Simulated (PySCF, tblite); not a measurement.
# C7H10GeN2: geometry, infrared bands and NMR shifts

Wanted: the infrared bands and NMR shifts of C7H10GeN2 (`CC#[C][GeH2][N](C)/C=C/C#N`), by calculation.

The runs use tblite 0.8.0 and PySCF 2.14.0, with density-fitted response routines of our own; the level of theory stands in each step. All values are computed, except where a source is named. Atoms are numbered from 0 throughout.

### Step 1. The starting structure

20 atoms, charge 0, multiplicity 1; geometry from: force field or distance geometry start.

Bonds of the start (Å): C0–C1 1.48, C1–C2 1.20, C2–Ge3 1.91, Ge3–N4 1.88, N4–C5 1.46, N4–C6 1.42, C6–C7 1.31, C7–C8 1.44, C8–N9 1.16, C0–H10 1.12, C0–H11 1.12, C0–H12 1.11, Ge3–H13 1.56, Ge3–H14 1.55, C5–H15 1.12, C5–H16 1.11, C5–H17 1.11, C6–H18 1.09, C7–H19 1.09.

### Step 2. Geometry optimisation with GFN2-xTB

The job: settings as JSON, then the geometry in Å.

```
{"job": {"kind": "relax", "xc": "GFN2-xTB", "basis": "xTB"}, "charge": 0, "multiplicity": 1}
C      3.591500    -1.781200    -0.203600
C      2.584600    -0.732300    -0.499600
C      1.786000     0.128600    -0.741400
Ge     0.532000     1.508200    -1.164100
N     -1.115400     1.122500    -0.355300
C     -1.791000     2.163300     0.408400
C     -1.754200    -0.140400    -0.481400
C     -1.800500    -1.026200     0.487500
C     -2.447900    -2.311600     0.366700
N     -2.970300    -3.344500     0.292800
H      3.085000    -2.671000     0.248400
H      4.051200    -2.153700    -1.154900
H      4.397000    -1.405500     0.454900
H      0.369300     1.682100    -2.704700
H      1.047200     2.865800    -0.611300
H     -2.195900     2.890000    -0.339800
H     -2.686100     1.743500     0.918500
H     -1.113400     2.684600     1.109200
H     -2.242000    -0.405800    -1.421200
H     -1.332200    -0.805800     1.445800
```

Launch:

```console
$ OMP_NUM_THREADS=1 python probes_run.py task.json out
```

One launch serves the whole session: the jobs run in the order shown.

The log of the run:

```text
step      E/eV     max force
  0    -753.87030    2.164
  1    -753.91592    3.338
  2    -754.01524    1.666
  3    -754.04639    1.834
  4    -754.07352    1.284
  5    -754.10267    0.698
  6    -754.12108    0.390
  7    -754.14073    0.265
  8    -754.14698    0.189
  9    -754.15772    0.188
 10    -754.16542    0.226
 11    -754.17311    0.202
 12    -754.17921    0.185
 13    -754.18648    0.201
 14    -754.19515    0.296
 15    -754.20567    0.264
 16    -754.21697    0.285
 17    -754.22950    0.310
 18    -754.24494    0.364
 19    -754.26469    0.455
 20    -754.29038    0.402
 21    -754.32251    0.528
 22    -754.36151    0.593
 23    -754.40159    0.569
 24    -754.43652    0.441
 25    -754.45172    0.657
 26    -754.44962    0.703
 27    -754.47825    0.316
 28    -754.48542    0.219
 29    -754.50194    0.258
 30    -754.51103    0.356
 31    -754.52685    0.318
 32    -754.53892    0.275
 33    -754.55140    0.263
 34    -754.56500    0.312
 35    -754.58246    0.387
 36    -754.59977    0.309
 37    -754.61235    0.302
 38    -754.61840    0.418
 39    -754.62978    0.349
 40    -754.64308    0.295
 41    -754.65515    0.333
 42    -754.66540    0.256
 43    -754.67169    0.271
 44    -754.67819    0.172
 45    -754.68667    0.148
 46    -754.69519    0.237
 47    -754.70004    0.240
 48    -754.70406    0.138
 49    -754.70682    0.121
 50    -754.71071    0.134
 51    -754.71327    0.125
 52    -754.71529    0.099
 53    -754.71651    0.078
 54    -754.71742    0.078
 55    -754.71803    0.059
 56    -754.71853    0.058
 57    -754.71895    0.042
 58    -754.71932    0.048
 59    -754.71971    0.063
 60    -754.72017    0.061
 61    -754.72075    0.054
 62    -754.72149    0.052
 63    -754.72236    0.060
 64    -754.72316    0.060
 65    -754.72379    0.051
 66    -754.72420    0.050
 67    -754.72451    0.046
 68    -754.72484    0.050
 69    -754.72523    0.049
 70    -754.72559    0.040
 71    -754.72587    0.044
 72    -754.72613    0.051
 73    -754.72645    0.052
 74    -754.72679    0.047
 75    -754.72708    0.038
 76    -754.72731    0.041
 77    -754.72756    0.050
 78    -754.72788    0.058
 79    -754.72833    0.063
 80    -754.72887    0.068
 81    -754.72947    0.055
 82    -754.73009    0.058
 83    -754.73081    0.061
 84    -754.73176    0.076
 85    -754.73317    0.111
 86    -754.73523    0.134
 87    -754.73815    0.149
 88    -754.74155    0.168
 89    -754.74470    0.180
 90    -754.74714    0.252
 91    -754.75091    0.170
 92    -754.75457    0.122
 93    -754.75939    0.176
 94    -754.76390    0.168
 95    -754.77075    0.180
 96    -754.77367    0.322
 97    -754.77679    0.416
 98    -754.78352    0.188
 99    -754.78967    0.161
100    -754.80112    0.368
101    -754.80578    0.202
102    -754.81006    0.141
103    -754.81311    0.228
104    -754.81673    0.146
105    -754.82081    0.180
106    -754.82263    0.144
107    -754.82447    0.098
108    -754.82756    0.267
109    -754.82923    0.238
110    -754.83121    0.152
111    -754.83322    0.141
112    -754.83432    0.128
113    -754.83547    0.117
114    -754.83674    0.101
115    -754.83817    0.104
116    -754.83949    0.078
117    -754.84075    0.081
118    -754.84154    0.054
119    -754.84191    0.036
120    -754.84215    0.030
121    -754.84240    0.036
122    -754.84263    0.031
123    -754.84278    0.024
124    -754.84288    0.025
125    -754.84300    0.028
126    -754.84317    0.036
127    -754.84338    0.053
128    -754.84358    0.035
129    -754.84372    0.028
130    -754.84381    0.025
131    -754.84387    0.020
132    -754.84393    0.029
133    -754.84399    0.021
134    -754.84406    0.020
135    -754.84413    0.017
136    -754.84418    0.016
137    -754.84424    0.016
138    -754.84429    0.016
139    -754.84433    0.015
140    -754.84438    0.019
141    -754.84443    0.022
142    -754.84451    0.029
143    -754.84461    0.030
144    -754.84471    0.021
145    -754.84479    0.022
146    -754.84486    0.023
147    -754.84496    0.028
148    -754.84511    0.029
149    -754.84529    0.029
150    -754.84546    0.025
151    -754.84560    0.025
152    -754.84574    0.023
153    -754.84591    0.029
154    -754.84609    0.035
155    -754.84624    0.031
156    -754.84638    0.029
157    -754.84653    0.027
158    -754.84672    0.032
159    -754.84692    0.033
160    -754.84710    0.030
161    -754.84725    0.025
162    -754.84738    0.023
163    -754.84753    0.026
164    -754.84771    0.027
165    -754.84786    0.023
166    -754.84796    0.018
167    -754.84804    0.020
168    -754.84811    0.024
169    -754.84821    0.022
170    -754.84837    0.027
171    -754.84852    0.031
172    -754.84874    0.037
173    -754.84911    0.062
174    -754.84966    0.063
175    -754.85034    0.089
176    -754.85085    0.063
177    -754.85136    0.087
178    -754.85164    0.054
179    -754.85184    0.026
180    -754.85191    0.031
181    -754.85200    0.027
182    -754.85206    0.024
183    -754.85217    0.025
184    -754.85230    0.054
185    -754.85251    0.040
186    -754.85280    0.080
187    -754.85315    0.057
188    -754.85346    0.037
189    -754.85361    0.023
190    -754.85373    0.025
191    -754.85382    0.021
192    -754.85390    0.025
193    -754.85397    0.020
194    -754.85406    0.025
195    -754.85423    0.041
196    -754.85449    0.040
197    -754.85479    0.068
198    -754.85509    0.053
199    -754.85537    0.041
200    -754.85563    0.033
201    -754.85591    0.056
202    -754.85614    0.042
203    -754.85634    0.037
204    -754.85657    0.035
205    -754.85687    0.037
206    -754.85723    0.046
207    -754.85765    0.055
208    -754.85806    0.086
209    -754.85837    0.083
210    -754.85909    0.051
211    -754.85972    0.054
212    -754.86043    0.116
213    -754.86108    0.062
214    -754.86160    0.087
215    -754.86223    0.098
216    -754.86239    0.095
217    -754.86263    0.090
218    -754.86282    0.056
219    -754.86292    0.020
220    -754.86299    0.042
221    -754.86308    0.030
222    -754.86320    0.032
223    -754.86333    0.042
224    -754.86349    0.038
225    -754.86367    0.028
226    -754.86386    0.053
227    -754.86414    0.036
228    -754.86447    0.046
229    -754.86478    0.039
230    -754.86503    0.033
231    -754.86523    0.045
232    -754.86543    0.029
233    -754.86564    0.024
234    -754.86579    0.025
235    -754.86588    0.020
236    -754.86597    0.018
237    -754.86603    0.013
238    -754.86606    0.015
239    -754.86608    0.016
240    -754.86611    0.015
241    -754.86613    0.011
242    -754.86615    0.009
```

The steps of the relaxation: (not every step is listed)

```csv
step,energy from step 0 (eV),largest force (eV/Å)
0,0.0000,2.1640
1,-0.0456,3.3383
2,-0.1449,1.6658
3,-0.1761,1.8336
4,-0.2032,1.2840
5,-0.2324,0.6980
6,-0.2508,0.3895
7,-0.2704,0.2652
8,-0.2767,0.1893
30,-0.6407,0.3556
52,-0.8450,0.0990
74,-0.8565,0.0467
96,-0.9034,0.3219
118,-0.9712,0.0538
140,-0.9741,0.0191
162,-0.9771,0.0228
184,-0.9820,0.0538
206,-0.9869,0.0464
228,-0.9942,0.0460
237,-0.9957,0.0127
238,-0.9958,0.0147
239,-0.9958,0.0164
240,-0.9958,0.0149
241,-0.9958,0.0106
242,-0.9958,0.0093
```

Close pairs (by a distance rule), those that changed most:

```csv
bond,before (Å),after (Å),change (Å)
N4–C6,1.421,1.356,-0.064
Ge3–H13,1.559,1.507,-0.052
C7–C8,1.444,1.396,-0.048
Ge3–H14,1.554,1.507,-0.047
C0–C1,1.484,1.443,-0.041
C6–C7,1.314,1.348,+0.034
C0–H11,1.120,1.089,-0.031
C0–H10,1.119,1.090,-0.030
```

The final coordinates are the input of the step that follows.

### Step 3. Infrared spectrum with GFN2-xTB

The job: settings as JSON, then the geometry in Å.

```
{"job": {"kind": "ir", "xc": "GFN2-xTB", "basis": "xTB"}, "charge": 0, "multiplicity": 1}
C      3.504687    -1.927824    -0.714297
C      2.646630    -0.768511    -0.688508
C      1.929817     0.202602    -0.668290
Ge     0.769716     1.687399    -0.624973
N     -0.905858     1.073419    -0.137216
C     -1.988611     2.026705    -0.030613
C     -1.170352    -0.234225     0.107978
C     -2.356796    -0.774530     0.449168
C     -2.472186    -2.147717     0.674856
N     -2.577570    -3.277807     0.862433
H      2.962230    -2.795781    -0.340684
H      3.831816    -2.125119    -1.734607
H      4.378536    -1.758183    -0.086270
H      0.629249     2.343570    -1.974674
H      1.180095     2.713301     0.399400
H     -2.783443     1.798922    -0.746029
H     -2.412009     2.025966     0.977312
H     -1.605214     3.025066    -0.244571
H     -0.305211    -0.880254     0.007307
H     -3.260675    -0.196320     0.567229
```

The log of the run:

```text
mode    cm-1     km/mol
  1      17.9      1.62
  2      21.0      0.07
  3      38.3      2.85
  4      91.2      2.55
  5      99.4      2.11
  6     114.1      3.98
  7     143.0      3.30
  8     195.8      9.81
  9     206.1      0.96
 10     265.8      6.06
 11     268.9      1.88
 12     309.0      7.85
 13     310.2     16.51
 14     314.2      5.89
 15     330.7      6.66
 16     431.6     34.47
 17     470.6    128.89
 18     493.6      2.04
 19     518.9      6.31
 20     583.1      1.39
 21     671.6    294.91
 22     693.4    134.91
 23     709.7     21.15
 24     826.0    266.61
 25     940.8     11.89
 26    1003.5     93.61
 27    1013.0     12.97
 28    1013.3     18.09
 29    1067.4     13.41
 30    1074.5      0.04
 31    1098.0      1.29
 32    1152.7     17.54
 33    1238.4     11.11
 34    1314.2      2.38
 35    1323.3    144.39
 36    1380.3      7.22
 37    1415.1      0.22
 38    1439.0      9.69
 39    1439.4      9.24
 40    1471.7      2.46
 41    1493.4      5.53
 42    1649.2    686.60
 43    1930.4    267.67
 44    1957.6    500.73
 45    2298.5    208.47
 46    2359.3    428.56
 47    2942.9     33.70
 48    2959.8     31.75
 49    2987.1     21.16
 50    3010.7      9.93
 51    3011.0     10.90
 52    3015.9     14.30
 53    3030.2     19.07
 54    3083.8     30.52
```

Hardware: 1 thread of Intel Xeon at 2.50GHz, shared host.

The strongest bands and the atoms that carry them (share of the mass-weighted mode):

```csv
cm⁻¹,km/mol,atoms
672,294.9,"N4 24 %, H14 18 %, H13 18 %"
826,266.6,"H13 49 %, H14 49 %"
1323,144.4,"N4 48 %, C7 16 %, C6 15 %"
1649,686.6,"C6 55 %, C7 36 %"
1930,267.7,"H13 57 %, H14 42 %"
1958,500.7,"H14 57 %, H13 42 %"
2298,208.5,"C1 54 %, C2 45 %"
2359,428.6,"C8 61 %, N9 38 %"
```

### Step 4. Nuclear shieldings: PBE0/pcSseg-1

The job, as its differences from that of step 3:

```diff
@@ -1,2 +1,2 @@
-{"job": {"kind": "ir", "xc": "GFN2-xTB", "basis": "xTB"}, "charge": 0, "multiplicity": 1}
+{"job": {"kind": "nmr", "xc": "PBE0", "basis": "pcSseg-1"}, "charge": 0, "multiplicity": 1}
 C      3.504687    -1.927824    -0.714297
```

Level: GIAO PBE0/pcSseg-1 NMR shielding, non-relativistic, gas phase.

The log of the run:

```text
coarse grid: 78640 points
cycle   1  E = -2458.0771908932  dE =  7.544e-01  |g| = 1.024e+00  |ddm| = 4.750e+00
cycle   2  E = -2457.9367665279  dE =  1.404e-01  |g| = 1.273e+00  |ddm| = 1.937e+00
cycle   3  E = -2458.1674562339  dE = -2.307e-01  |g| = 4.047e-01  |ddm| = 1.355e+00
cycle   4  E = -2458.2018464700  dE = -3.439e-02  |g| = 9.293e-02  |ddm| = 3.368e-01
cycle   5  E = -2458.2032653489  dE = -1.419e-03  |g| = 2.380e-02  |ddm| = 9.113e-02
cycle   6  E = -2458.2033822260  dE = -1.169e-04  |g| = 9.961e-03  |ddm| = 2.478e-02
cycle   7  E = -2458.2034036895  dE = -2.146e-05  |g| = 2.938e-03  |ddm| = 8.795e-03
cycle   8  E = -2458.2034053998  dE = -1.710e-06  |g| = 1.115e-03  |ddm| = 2.643e-03
final grid: 167200 points
cycle   9  E = -2458.2034020569  dE =  1.040e-06  |g| = 2.336e-03  |ddm| = 3.439e-03
cycle  10  E = -2458.2033965017  dE =  5.555e-06  |g| = 5.222e-03  |ddm| = 5.766e-03
cycle  11  E = -2458.2034034314  dE = -6.930e-06  |g| = 2.982e-04  |ddm| = 3.947e-03
cycle  12  E = -2458.2034034525  dE = -2.115e-08  |g| = 4.326e-05  |ddm| = 2.340e-04
cycle  13  E = -2458.2034034530  dE = -4.138e-10  |g| = 1.220e-05  |ddm| = 4.259e-05
converged SCF energy = -2458.2034034530

GIAO shielding tensors (ppm)
atom      isotropic    diamagn.    paramagn.     s11        s22        s33       span
  0 C      181.056     252.992     -71.936    172.202    172.318    198.649     26.448
  1 C       65.471     274.187    -208.716    -35.414    -30.625    262.451    297.865
  2 C      111.412     268.530    -157.118     28.351     33.879    272.005    243.654
  3 Ge    1442.288    2757.269   -1314.980   1362.008   1394.834   1570.023    208.015
  4 N      177.441     337.623    -160.182    109.891    206.267    216.167    106.276
  5 C      152.361     243.183     -90.822    127.691    145.743    183.649     55.958
  6 C       26.357     257.410    -231.053    -87.352     32.554    133.869    221.221
  7 C      118.101     257.530    -139.429     48.223    135.943    170.136    121.912
  8 C       62.170     259.287    -197.117    -51.953    -50.735    289.199    341.152
  9 N      -36.648     342.771    -379.419   -211.794   -137.664    239.516    451.309
 10 H       29.391      32.975      -3.584     24.031     28.317     35.824     11.793
 11 H       29.532      26.590       2.943     24.476     27.594     36.527     12.051
 12 H       29.548      26.535       3.013     24.452     27.581     36.610     12.158
 13 H       26.665      29.486      -2.822     19.778     22.006     38.210     18.432
 14 H       26.680      29.792      -3.112     19.795     22.012     38.233     18.438
 15 H       29.050      28.420       0.630     25.254     25.975     35.921     10.667
 16 H       29.038      28.943       0.095     25.200     26.049     35.864     10.664
 17 H       29.123      28.849       0.274     23.358     28.749     35.262     11.904
 18 H       24.219      38.300     -14.081     18.745     22.790     31.121     12.376
 19 H       27.827      30.188      -2.361     23.008     27.955     32.518      9.510
```

Wall time 2.7 min (1 thread of Intel Xeon at 2.50GHz, shared host); peak memory 1.1 GiB.

Shifts follow as δ = σ(reference) − σ, with reference shieldings (ppm) from runs at the same level and on the same kind of geometry: ¹H TMS 31.72, ¹³C TMS 186.9, ¹⁵N NH3 267.7, ⁷³Ge GeMe4 1331. The references are single molecules in the gas phase, so shifts against H2O, NH3, PH3, H3PO4 or CFCl3 are not on the usual liquid scales and can be off by tens of ppm. Atoms listed in one row are averaged.

```csv
atoms,environment,σ (ppm),δ (ppm)
C6,alkene carbon bearing nitrogen,26.4,160.6
C8,nitrile carbon,62.2,124.8
C1,alkyne carbon,65.5,121.5
C2,alkyne carbon,111.4,75.5
C7,β carbon of an enol-ether or enamine type C=C,118.1,68.8
C5,methyl carbon bonded to N,152.4,34.6
C0,propargylic methyl carbon,181.1,5.9
H18,hydrogen on an alkene carbon bearing nitrogen,24.22,7.50
"H13, H14","hydrogen on a germanium bonded to C, N",26.67,5.04
H19,hydrogen on a β carbon of an enol-ether or enamine type C=C,27.83,3.89
"H15, H16, H17",hydrogen on a methyl carbon bonded to N,29.07,2.65
"H10, H11, H12",hydrogen on a propargylic methyl carbon,29.49,2.23
Ge3,"germanium bonded to C, N, 2 H",1442,-111
N9,nitrile nitrogen,-36.6,304.4
N4,enamine nitrogen,177.4,90.3
```

The run also stored atomic charges by several schemes (e):

```csv
atoms,Mulliken,IAO,Hirshfeld,ESP fit
C0,-0.15,-0.44,-0.09,-0.59
C1,-0.18,0.03,-0.01,0.32
C2,-0.44,-0.37,-0.18,-0.56
Ge3,0.76,0.80,0.42,0.62
N4,-0.89,-0.38,-0.13,-0.13
C5,-0.05,-0.31,-0.06,-0.40
C6,0.28,0.01,0.02,0.06
C7,-0.28,-0.33,-0.10,-0.59
C8,0.08,0.14,0.05,0.51
N9,-0.28,-0.30,-0.27,-0.54
```

Mayer bond orders: C0–C1 1.17, C1–C2 2.68, C2–Ge3 0.92, Ge3–N4 0.72, N4–C5 0.95, N4–C6 1.13, C6–C7 1.64, C7–C8 1.10, C8–N9 3.01.

### Step 5. Results

| quantity | value |
| --- | --- |
| strongest single infrared mode (GFN2-xTB) | 1649 cm⁻¹, 687 km/mol |
| zero-point energy (GFN2-xTB) | 90.4 kcal/mol |
| ¹³C shifts against TMS (PBE0/pcSseg-1) | 160.6, 124.8, 121.5, 75.5, 68.8, 34.6, 5.9 ppm |
| ¹H shifts against TMS (PBE0/pcSseg-1, means over atoms taken as alike) | 7.50, 5.04, 3.89, 2.65, 2.23 ppm |
| ⁷³Ge shifts against GeMe4 (PBE0/pcSseg-1) | -111 ppm |
| ¹⁵N shifts against NH3 (PBE0/pcSseg-1) | 304.4, 90.3 ppm |

The optimisation took 242 steps and gained 0.996 eV; among the close pairs (by a distance rule), N4–C6 changed most, from 1.421 to 1.356 Å. All 54 modes are real, so the xTB geometry is a minimum. The strongest single mode, at 1649 cm⁻¹, moves mainly C6 and C7. Unscaled tight-binding wavenumbers are off by several per cent, some by more. Its intensities can rank the bands wrongly. C6 (alkene carbon bearing nitrogen) lies farthest downfield among carbon, at 160.6 ppm; an sp2 carbon further deshielded by the attached heteroatom. The most deshielded hydrogen is H18 (hydrogen on an alkene carbon bearing nitrogen), at 7.50 ppm: olefinic region. At PBE0/pcSseg-1: The largest span, 451 ppm, is at N9, where the paramagnetic term is -379 ppm. Spin-orbit coupling is left out, which matters for shieldings and couplings at and beside the heavy atoms.
